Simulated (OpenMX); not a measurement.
# HPbNO4 (P1) in OpenMX: further runs, part 2 of 2

OpenMX 3.8.5. Earlier steps stand in the parts before.

## 6. Single point, PBE, 16.94 Å³/atom (volume scaled by 0.96)

HPbNO4.dat

```
System.CurrrentDirectory             ./
System.Name                          HPbNO4
DATA.PATH                            ./DFT_DATA13
level.of.stdout                      1
level.of.fileout                     0
Species.Number                       4
<Definition.of.Atomic.Species
  H   H5.0-s2                H_PBE13
  Pb  Pb8.0-s3p2d2           Pb_PBE13
  N   N6.0-s2p2              N_PBE13
  O   O6.0-s2p2              O_PBE13
Definition.of.Atomic.Species>

Atoms.Number                         7
Atoms.SpeciesAndCoordinates.Unit     FRAC
<Atoms.SpeciesAndCoordinates
    1  H     0.1091300000    0.6571800000    0.5446300000   0.500  0.500
    2  Pb    0.6102900000    0.5212700000    0.1510000000   7.000  7.000
    3  N     0.9158000000    0.9626300000    0.9586700000   2.500  2.500
    4  O     0.0138400000    0.1363900000    0.8808400000   3.000  3.000
    5  O     0.7239800000    0.0105700000    0.1285800000   3.000  3.000
    6  O     0.0038900000    0.7373200000    0.8704300000   3.000  3.000
    7  O     0.1192700000    0.5932400000    0.3765100000   3.000  3.000
Atoms.SpeciesAndCoordinates>

Atoms.UnitVectors.Unit               Ang
<Atoms.UnitVectors
     3.8019519932    0.1418959779    0.0889020129
    -0.2497779589    5.4522819242    0.1624839163
    -0.4754560934   -1.9011535639    5.6429398473
Atoms.UnitVectors>

scf.XcType                           GGA-PBE
scf.SpinPolarization                 off
scf.ElectronicTemperature            580.226
scf.maxIter                          100
scf.EigenvalueSolver                 band
scf.Kgrid                            7 5 5
scf.Mixing.Type                      rmm-diisk
scf.Init.Mixing.Weight               0.05
scf.Min.Mixing.Weight                0.001
scf.Max.Mixing.Weight                0.3
scf.Mixing.History                   25
scf.Mixing.StartPulay                8
scf.criterion                        1.0e-8
MD.Type                              nomd
scf.Ngrid                            50 72 80
scf.energycutoff                     500.0
```

Potentials or basis: OpenMX 2013 PBE set, H5.0-s2, Pb8.0-s3p2d2, N6.0-s2p2, O6.0-s2p2, fixed grid of 50 × 72 × 80 points.

Started as:

```sh
$ openmx HPbNO4.dat -nt 1 > HPbNO4.std
```

Wall time 2.4 min (1 thread of AMD EPYC 7R13 (Zen 3), shared host); peak memory 1.7 GiB.

It converged, with:

* Free energy: -3821.4646 eV
* Largest force: 6.977 eV/Å
* Band gap on the k mesh: 2.89 eV, indirect (least direct gap 2.89 eV)
* Mulliken charges: H +0.46; Pb +0.60; N +0.65; O -0.36, -0.38, -0.62 e

Caveat: the basis has few d functions beyond the semicore shells, which can make volumes several per cent too large; Mulliken charges move with the basis; spin-orbit coupling is left out, which as a rule narrows the gap of such compounds by several tenths of an eV; an odd mesh through Γ misses points on the zone boundary, where band edges often lie; the basis of atomic orbitals isn't converged, which shifts pressures, moduli and gaps; forces of over 1 eV/Å show positions far from the minimum, so gaps and moduli don't describe the material at rest.

## 7. Single point, PBE, 18.36 Å³/atom (volume scaled by 1.04)

HPbNO4.dat: that of step 6 with these lines changed.

```diff
@@ -27,5 +27,5 @@
 <Atoms.UnitVectors
-     3.8019519932    0.1418959779    0.0889020129
-    -0.2497779589    5.4522819242    0.1624839163
-    -0.4754560934   -1.9011535639    5.6429398473
+     3.9047568687    0.1457328486    0.0913059255
+    -0.2565319610    5.5997117617    0.1668774854
+    -0.4883124379   -1.9525608030    5.7955250797
 Atoms.UnitVectors>
```

Started as:

```sh
$ openmx HPbNO4.dat -nt 1 > HPbNO4.std
```

Run time: 2.1 min. Hardware: 1 thread of AMD EPYC 7R13 (Zen 3), shared host; peak memory 1.6 GiB.

The run converged. Its results:

| Item | Value |
| --- | --- |
| Free energy | -3822.0562 eV |
| Largest force | 4.386 eV/Å |
| Band gap on the k mesh | 2.85 eV, indirect (least direct gap 2.85 eV) |
| Mulliken charges | H +0.44; Pb +0.63; N +0.61; O -0.36, -0.35, -0.37, -0.61 e |

Caveat: the basis has few d functions beyond the semicore shells, which can make volumes several per cent too large; Mulliken charges move with the basis; spin-orbit coupling is left out, which as a rule narrows the gap of such compounds by several tenths of an eV; an odd mesh through Γ misses points on the zone boundary, where band edges often lie; the basis of atomic orbitals isn't converged, which shifts pressures, moduli and gaps; forces of over 1 eV/Å show positions far from the minimum, so gaps and moduli don't describe the material at rest.

## 8. Single point, PBE, 16.59 Å³/atom (volume scaled by 0.94)

HPbNO4.dat: that of step 7 with these lines changed.

```diff
@@ -27,5 +27,5 @@
 <Atoms.UnitVectors
-     3.9047568687    0.1457328486    0.0913059255
-    -0.2565319610    5.5997117617    0.1668774854
-    -0.4883124379   -1.9525608030    5.7955250797
+     3.7753640464    0.1409036659    0.0882803001
+    -0.2480312027    5.4141528311    0.1613476280
+    -0.4721311168   -1.8878583487    5.6034774384
 Atoms.UnitVectors>
```

Started as:

```sh
$ openmx HPbNO4.dat -nt 1 > HPbNO4.std
```

It took 1.9 min on 1 thread of AMD EPYC 7R13 (Zen 3), shared host; peak memory 1.7 GiB.

It converged, with:

- Free energy: -3821.2388 eV
- Largest force: 7.737 eV/Å
- Band gap on the k mesh: 2.89 eV, indirect (least direct gap 2.90 eV)
- Mulliken charges: H +0.46; Pb +0.60; N +0.66; O -0.37, -0.36, -0.38, -0.62 e

Caveat: the basis has few d functions beyond the semicore shells, which can make volumes several per cent too large; Mulliken charges move with the basis; spin-orbit coupling is left out, which as a rule narrows the gap of such compounds by several tenths of an eV; an odd mesh through Γ misses points on the zone boundary, where band edges often lie; the basis of atomic orbitals isn't converged, which shifts pressures, moduli and gaps; forces of over 1 eV/Å show positions far from the minimum, so gaps and moduli don't describe the material at rest.

## 9. Single point, PBE, 18.71 Å³/atom (volume scaled by 1.06)

HPbNO4.dat: that of step 8 with these lines changed.

```diff
@@ -27,5 +27,5 @@
 <Atoms.UnitVectors
-     3.7753640464    0.1409036659    0.0882803001
-    -0.2480312027    5.4141528311    0.1613476280
-    -0.4721311168   -1.8878583487    5.6034774384
+     3.9296286021    0.1466611084    0.0918875076
+    -0.2581659666    5.6353796773    0.1679404280
+    -0.4914227920   -1.9649978314    5.8324402475
 Atoms.UnitVectors>
```

Potentials or basis: OpenMX 2013 PBE set, H5.0-s2, Pb8.0-s3p2d2, N6.0-s2p2, O6.0-s2p2, fixed grid of 50 × 72 × 80 points.

Started as:

```sh
$ openmx HPbNO4.dat -nt 1 > HPbNO4.std
```

Wall time 96 s (1 thread of AMD EPYC 7R13 (Zen 3), shared host); peak memory 1.6 GiB.

Results (log left out):

| Quantity | Value |
| --- | --- |
| Free energy | -3822.1391 eV |
| Largest force | 3.835 eV/Å |
| Band gap on the k mesh | 2.83 eV, indirect (least direct gap 2.84 eV) |
| Mulliken charges | H +0.44; Pb +0.64; N +0.60; O -0.35, -0.34, -0.37, -0.61 e |

Caveat: the basis has few d functions beyond the semicore shells, which can make volumes several per cent too large; Mulliken charges move with the basis; spin-orbit coupling is left out, which as a rule narrows the gap of such compounds by several tenths of an eV; an odd mesh through Γ misses points on the zone boundary, where band edges often lie; the basis of atomic orbitals isn't converged, which shifts pressures, moduli and gaps; forces of over 1 eV/Å show positions far from the minimum, so gaps and moduli don't describe the material at rest.

## 10. Equation of state, PBE

No new run: the results of the series are fitted here.

It converged, with:

* Equilibrium volume: 20.09 Å³/atom (rough: see the caveat)
* Bulk modulus at fixed shape and positions: 57 GPa (rough)

Energy against volume, from the lowest point:
```
volume (Å³/atom)  energy (meV/atom)
          16.591             128.61
          16.944              96.36
          17.297              68.97
          17.650              46.00
          18.003              27.07
          18.356              11.84
          18.709               0.00
```

Caveat: the basis has few d functions beyond the semicore shells, which can make volumes several per cent too large; the minimum lies near or beyond the end of the volumes run; volumes in these bases differ from converged ones by about 1 %, for some elements by several; the cell was scaled at fixed shape and fractional positions, which overstates the stiffness of a crystal with free parameters, most of all of layers and chains; the basis of atomic orbitals isn't converged, which shifts pressures, moduli and gaps.

## 11. The reference run

An earlier run on the cell as given: functional PBE; potentials or basis OpenMX 2013 PBE set, H6.0-s2p1, Pb8.0-s3p2d2f1, N6.0-s2p2d1, O6.0-s2p2d1, grid cutoff 500 Ry; k mesh 7 × 5 × 5; occupations fermi-dirac, width 0.05 eV; no spin polarisation.

- Pressure: 1.8 GPa
- Largest force: 1.201 eV/Å
- Band gap on the k mesh: 3.27 eV, indirect (least direct gap 3.29 eV)
- Mulliken charges: H +0.25; Pb +0.69; N +0.68; O -0.36, -0.55 e

## 12. Overview

```csv
task,potentials or basis,max SCF cycles,"grid points, held for all volumes",gap on the mesh (eV),pressure (GPa),largest force (eV/Å)
band structure,"OpenMX 2013 PBE set, H5.0-s2, Pb8.0-s3p2d2, N6.0-s2p2, O6.0-s2p2, grid cutoff 500 Ry",100,-,2.87,9.5,5.60
equation of state,"OpenMX 2013 PBE set, H5.0-s2, Pb8.0-s3p2d2, N6.0-s2p2, O6.0-s2p2, fixed grid of 50 × 72 × 80 points",-,50 × 72 × 80,-,-,-
single point,"OpenMX 2013 PBE set, H6.0-s2p1, Pb8.0-s3p2d2f1, N6.0-s2p2d1, O6.0-s2p2d1, grid cutoff 500 Ry",100,-,3.27,1.8,1.20
```

Alike in all rows: level PBE; no spin polarisation; cell as given; k mesh 7 × 5 × 5; smearing fermi-dirac 0.05 eV.

Caveats: the basis has few d functions beyond the semicore shells, which can make volumes several per cent too large; the basis of atomic orbitals isn't converged, which shifts pressures, moduli and gaps; spin-orbit coupling is left out, which as a rule narrows the gap of such compounds by several tenths of an eV (some runs); forces of over 1 eV/Å show positions far from the minimum, so gaps and moduli don't describe the material at rest (some runs); the minimum lies near or beyond the end of the volumes run (some runs); volumes in these bases differ from converged ones by about 1 %, for some elements by several (some runs); the cell was scaled at fixed shape and fractional positions, which overstates the stiffness of a crystal with free parameters, most of all of layers and chains (some runs).

Total energies depend on the potentials used, so only differences within one code and one set of settings carry meaning.
